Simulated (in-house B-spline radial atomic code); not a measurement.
# Hf⁺ in a hard spherical wall

Aim: energy and levels of Hf⁺ squeezed by an impenetrable sphere of shrinking radius. More than one configuration is followed.

Program: in-house B-spline radial atomic code version 1. Level of theory: scalar-relativistic (spin-free one-electron X2C) Hartree-Fock, spin-polarised, average of configuration, Fermi nucleus, basis-set limit. These are calculated values, not measurements, unless marked.

## 1. What is computed

```
element       : hafnium (Z = 72)
charge        : +1
electrons     : 71
configuration : [Xe] 4f14 5d1 6s2
Hamiltonian   : scalar-relativistic (X2C)
nucleus       : Fermi, rms radius 5.347 fm
```

The outer shells:

[Xe] 4f14 5d1 6s2
```
[Xe] core
4f [↑↓][↑↓][↑↓][↑↓][↑↓][↑↓][↑↓]
5d [↑ ][  ][  ][  ][  ]
6s [↑↓]
```

Where spins are not typed, each open shell is filled with up spins first.

## 2. Reference run without a wall

Settings of the run:

```ini
Z = 72
electrons = 71.0
configuration = [Xe] 4f14 5d1 6s2
hamiltonian = x2c
method = hf
spin_polarised = True
nucleus = fermi
rms_radius = 5.347
mass_number = 180
atomic_mass = 179.946559537
speed_of_light = 137.035999084
```

Main fields of the result record, rounded:

```text
status: converged
scf [iteration, energy, orbital gradient]:
  - [1, -15072.3138132, 0.512]
  - [2, -15072.7417066, 0.151]
  - [3, -15073.2876557, 0.0419]
  - [4, -15073.3137636, 0.0066]
  - [5, -15073.3138568, 0.00701]
  - [6, -15073.3149665, 0.000767]
  - [7, -15073.3149794, 0.000176]
  - [8, -15073.3149809, 6.29e-05]
  - [9, -15073.3149811, 1.52e-05]
  - [10, -15073.3149811, 1.96e-06]
  - [11, -15073.3149811, 5.19e-07]
energy [hartree]: {"total": -15073.3149811, "kinetic": 16869.1927332, "nuclear": -37545.2742685, "coulomb": 5910.25312363, "exact_exchange": -307.486569456}
orbitals [hartree, bohr; first row names the columns]:
  - ["name", "occ", "eps", "<r>", "<r^2>", "<1/r>", "r_max"]
  - ["1s up", 1.0, -2414.18, 0.018197, 0.00046291, 91.488, 0.010978]
  - ["1s down", 1.0, -2414.1803, 0.018197, 0.00046291, 91.488, 0.010978]
  - ["2s up", 1.0, -418.1609, 0.079534, 0.0075439, 21.332, 0.067841]
  - ["2s down", 1.0, -418.15847, 0.079534, 0.0075439, 21.332, 0.067841]
  - ["2p up", 3.0, -368.07887, 0.07121, 0.006212, 18.072, 0.055122]
  - ["2p down", 3.0, -368.0765, 0.071209, 0.0062119, 18.072, 0.055122]
  - ["3s up", 1.0, -97.735548, 0.20763, 0.049436, 7.6933, 0.19193]
  - ["3s down", 1.0, -97.735917, 0.20763, 0.049435, 7.6933, 0.19193]
  - ["3p up", 3.0, -82.432678, 0.20745, 0.050015, 6.8206, 0.18933]
  - ["3p down", 3.0, -82.433155, 0.20744, 0.050014, 6.8207, 0.18933]
  - ["3d up", 5.0, -63.762563, 0.18893, 0.041872, 6.355, 0.1546]
  - ["3d down", 5.0, -63.761485, 0.18894, 0.041875, 6.3548, 0.1546]
  - ["4s up", 1.0, -21.09205, 0.46878, 0.24815, 3.1565, 0.43806]
  - ["4s down", 1.0, -21.090731, 0.4688, 0.24817, 3.1563, 0.43807]
  - ["4p up", 3.0, -15.958436, 0.49701, 0.28112, 2.8105, 0.4581]
  - ["4p down", 3.0, -15.957223, 0.49702, 0.28112, 2.8103, 0.45811]
  - ["4d up", 5.0, -9.1036661, 0.5366, 0.33416, 2.4694, 0.47263]
  - ["4d down", 5.0, -9.1008158, 0.5366, 0.33412, 2.4691, 0.4727]
  - ["5s up", 1.0, -3.3158746, 1.1518, 1.4912, 1.1619, 1.0277]
  - ["5s down", 1.0, -3.284976, 1.147, 1.4781, 1.1674, 1.0256]
  - ["5p up", 3.0, -1.9711892, 1.3467, 2.0584, 0.96696, 1.1661]
  - ["5p down", 3.0, -1.921641, 1.3381, 2.0307, 0.97376, 1.1619]
  - ["4f up", 7.0, -1.4953574, 0.66131, 0.55553, 1.9338, 0.45864]
  - ["4f down", 7.0, -1.49282, 0.65793, 0.54801, 1.9392, 0.45842]
  - ["5d up", 1.0, -0.56823004, 2.1152, 5.2805, 0.60848, 1.6424]
  - ["6s up", 1.0, -0.50955026, 3.2293, 11.73, 0.38923, 2.8126]
  - ["6s down", 1.0, -0.48695452, 3.3049, 12.291, 0.37782, 2.8587]
sum_r [bohr^k]: {"-1": 538.4352, "1": 41.69498, "2": 58.65848}
specific_mass_shift [hartree m_e]: -5635.313
```

It took 0.31 s on 1 thread, shared host.

## 3. Wall at 6.12 bohr, configuration [Xe] 4f14 5d1 6s2

The settings differ from step 2 so:

```diff
@@ -11 +11,2 @@
 speed_of_light = 137.035999084
+wall_radius = 6.12
```

Result record:

```text
status: converged
iterations: 10
energy [hartree]: {"total": -15073.2804585, "kinetic": 16869.4648539, "nuclear": -37547.8995507, "coulomb": 5912.66858177, "exact_exchange": -307.514343432}
orbitals [hartree, bohr; first row names the columns]:
  - ["name", "occ", "eps", "<r>"]
  - ["1s up", 1.0, -2414.1445, 0.018197]
  - ["1s down", 1.0, -2414.1448, 0.018197]
  - ["2s up", 1.0, -418.126, 0.079534]
  - ["2s down", 1.0, -418.12359, 0.079534]
  - ["2p up", 3.0, -368.04379, 0.07121]
  - ["2p down", 3.0, -368.04143, 0.071209]
  - ["3s up", 1.0, -97.701099, 0.20763]
  - ["3s down", 1.0, -97.701511, 0.20763]
  - ["3p up", 3.0, -82.398035, 0.20745]
  - ["3p down", 3.0, -82.398536, 0.20744]
  - ["3d up", 5.0, -63.727856, 0.18893]
  - ["3d down", 5.0, -63.726796, 0.18894]
  - ["4s up", 1.0, -21.057784, 0.46878]
  - ["4s down", 1.0, -21.05655, 0.46879]
  - ["4p up", 3.0, -15.923825, 0.49701]
  - ["4p down", 3.0, -15.922661, 0.49702]
  - ["4d up", 5.0, -9.0690203, 0.5366]
  - ["4d down", 5.0, -9.0662148, 0.53661]
  - ["5s up", 1.0, -3.2831581, 1.1518]
  - ["5s down", 1.0, -3.2524315, 1.147]
  - ["5p up", 3.0, -1.9385481, 1.3485]
  - ["5p down", 3.0, -1.8889787, 1.3399]
  - ["4f up", 7.0, -1.4608016, 0.66152]
  - ["4f down", 7.0, -1.4582999, 0.65812]
  - ["5d up", 1.0, -0.54047917, 2.0955]
  - ["6s up", 1.0, -0.48341694, 3.0207]
  - ["6s down", 1.0, -0.46032802, 3.0572]
sum_r [bohr^k]: {"-1": 538.4719, "1": 41.23254, "2": 54.78371}
energy_minus_base [hartree]: 0.0345226154
```

Wall time 0.18 s (1 thread, shared host).

energy_minus_base is the energy less that of the reference run.

## 4. Wall at 2.98 bohr, configuration [Xe] 4f14 5d1 6s2

The settings differ from step 3 so:

```diff
@@ -11,2 +11,2 @@
 speed_of_light = 137.035999084
-wall_radius = 6.12
+wall_radius = 2.98
```

Result record:

```text
status: converged
iterations: 11
energy [hartree]: {"total": -15070.8791178, "kinetic": 16879.6142642, "nuclear": -37591.6454959, "coulomb": 5949.22740966, "exact_exchange": -308.075295809}
orbitals [hartree, bohr; first row names the columns]:
  - ["name", "occ", "eps", "<r>"]
  - ["1s up", 1.0, -2413.5644, 0.018197]
  - ["1s down", 1.0, -2413.5646, 0.018197]
  - ["2s up", 1.0, -417.57109, 0.079535]
  - ["2s down", 1.0, -417.56699, 0.079535]
  - ["2p up", 3.0, -367.48346, 0.071211]
  - ["2p down", 3.0, -367.47931, 0.071211]
  - ["3s up", 1.0, -97.169376, 0.20763]
  - ["3s down", 1.0, -97.169621, 0.20763]
  - ["3p up", 3.0, -81.861059, 0.20746]
  - ["3p down", 3.0, -81.861317, 0.20745]
  - ["3d up", 5.0, -63.187677, 0.18894]
  - ["3d down", 5.0, -63.185563, 0.18895]
  - ["4s up", 1.0, -20.538146, 0.46859]
  - ["4s down", 1.0, -20.535163, 0.46862]
  - ["4p up", 3.0, -15.395582, 0.49713]
  - ["4p down", 3.0, -15.392602, 0.49716]
  - ["4d up", 5.0, -8.539928, 0.53707]
  - ["4d down", 5.0, -8.5344897, 0.53703]
  - ["5s up", 1.0, -2.8575821, 1.1518]
  - ["5s down", 1.0, -2.8077916, 1.1467]
  - ["5p up", 3.0, -1.513505, 1.329]
  - ["5p down", 3.0, -1.4407859, 1.3241]
  - ["4f up", 7.0, -0.93879287, 0.66761]
  - ["4f down", 7.0, -0.93373502, 0.66294]
  - ["5d up", 1.0, -0.029496514, 1.6099]
  - ["6s up", 1.0, 0.62321523, 1.8664]
  - ["6s down", 1.0, 0.65286141, 1.8725]
sum_r [bohr^k]: {"-1": 539.0853, "1": 38.38324, "2": 39.51233}
energy_minus_base [hartree]: 2.43586331
```

It took 0.23 s on 1 thread, shared host.

## 5. Wall at 1.55 bohr, configuration [Xe] 4f14 5d1 6s2

The settings differ from step 4 so:

```diff
@@ -11,2 +11,2 @@
 speed_of_light = 137.035999084
-wall_radius = 2.98
+wall_radius = 1.55
```

Result record:

```text
status: converged
iterations: 9
energy [hartree]: {"total": -15024.5094809, "kinetic": 17038.7214913, "nuclear": -37940.8285395, "coulomb": 6192.00002379, "exact_exchange": -314.402456429}
orbitals [hartree, bohr; first row names the columns]:
  - ["name", "occ", "eps", "<r>"]
  - ["1s up", 1.0, -2408.963, 0.018198]
  - ["1s down", 1.0, -2408.9625, 0.018198]
  - ["2s up", 1.0, -413.31144, 0.079549]
  - ["2s down", 1.0, -413.29047, 0.079548]
  - ["2p up", 3.0, -363.1737, 0.071232]
  - ["2p down", 3.0, -363.15205, 0.07123]
  - ["3s up", 1.0, -93.232913, 0.20776]
  - ["3s down", 1.0, -93.224797, 0.20775]
  - ["3p up", 3.0, -77.897487, 0.2077]
  - ["3p down", 3.0, -77.888118, 0.20768]
  - ["3d up", 5.0, -59.169075, 0.18928]
  - ["3d down", 5.0, -59.148959, 0.18931]
  - ["4s up", 1.0, -17.120844, 0.47184]
  - ["4s down", 1.0, -17.092922, 0.47202]
  - ["4p up", 3.0, -12.004387, 0.50367]
  - ["4p down", 3.0, -11.976352, 0.50385]
  - ["4d up", 5.0, -5.2033015, 0.55056]
  - ["4d down", 5.0, -5.1655747, 0.55037]
  - ["5s up", 1.0, 0.38331993, 0.92778]
  - ["5s down", 1.0, 0.48120691, 0.92676]
  - ["5p up", 3.0, 2.4088131, 0.95232]
  - ["5p down", 3.0, 2.5312908, 0.95177]
  - ["4f up", 7.0, 2.3670583, 0.63264]
  - ["4f down", 7.0, 2.3929037, 0.63076]
  - ["5d up", 1.0, 5.2030591, 0.95416]
  - ["6s up", 1.0, 12.880704, 0.93974]
  - ["6s down", 1.0, 12.909464, 0.94062]
sum_r [bohr^k]: {"-1": 543.9774, "1": 32.89364, "2": 24.05738}
energy_minus_base [hartree]: 48.8055003
```

Run time: 0.18 s. Hardware: 1 thread, shared host.

## 6. Wall at 6.12 bohr, configuration [Kr] 4d9 4f14 5s2 5p6 5d1 6s2 6f1

Settings of the run:

```ini
Z = 72
electrons = 71.0
configuration = [Kr] 4d9 4f14 5s2 5p6 5d1 6s2 6f1
hamiltonian = x2c
method = hf
spin_polarised = True
nucleus = fermi
rms_radius = 5.347
mass_number = 180
atomic_mass = 179.946559537
speed_of_light = 137.035999084
wall_radius = 6.12
```

Result record:

```text
status: converged
iterations: 10
energy [hartree]: {"total": -15063.9489008, "kinetic": 16862.1525687, "nuclear": -37492.7428605, "coulomb": 5871.62186184, "exact_exchange": -304.980470821}
orbitals [hartree, bohr; first row names the columns]:
  - ["name", "occ", "eps", "<r>"]
  - ["1s up", 1.0, -2414.9288, 0.018197]
  - ["1s down", 1.0, -2414.9277, 0.018197]
  - ["2s up", 1.0, -418.91922, 0.07953]
  - ["2s down", 1.0, -418.86474, 0.079526]
  - ["2p up", 3.0, -368.84138, 0.071205]
  - ["2p down", 3.0, -368.78548, 0.071199]
  - ["3s up", 1.0, -98.3789, 0.2076]
  - ["3s down", 1.0, -98.350379, 0.20755]
  - ["3p up", 3.0, -83.079968, 0.20741]
  - ["3p down", 3.0, -83.046727, 0.20734]
  - ["3d up", 5.0, -64.432483, 0.18887]
  - ["3d down", 5.0, -64.365922, 0.18909]
  - ["4s up", 1.0, -21.706858, 0.4677]
  - ["4s down", 1.0, -21.514584, 0.46782]
  - ["4p up", 3.0, -16.560592, 0.49528]
  - ["4p down", 3.0, -16.333214, 0.49578]
  - ["4d up", 5.0, -9.6904856, 0.53276]
  - ["4d down", 4.0, -9.5701416, 0.5336]
  - ["4f up", 7.0, -2.0319671, 0.63215]
  - ["4f down", 7.0, -1.8986559, 0.63758]
  - ["5s up", 1.0, -3.6317521, 1.1257]
  - ["5s down", 1.0, -3.5727074, 1.1232]
  - ["5p up", 3.0, -2.2302616, 1.3029]
  - ["5p down", 3.0, -2.1544748, 1.2971]
  - ["5d up", 1.0, -0.72798521, 1.8844]
  - ["6s up", 1.0, -0.56365551, 2.87]
  - ["6s down", 1.0, -0.5297712, 2.9261]
  - ["6f up", 1.0, 0.64527897, 3.4279]
sum_r [bohr^k]: {"-1": 537.708, "1": 42.92428, "2": 63.75315}
energy_minus_base [hartree]: 9.36608037
```

It took 0.23 s on 1 thread, shared host.

[end of part 1 of 2]
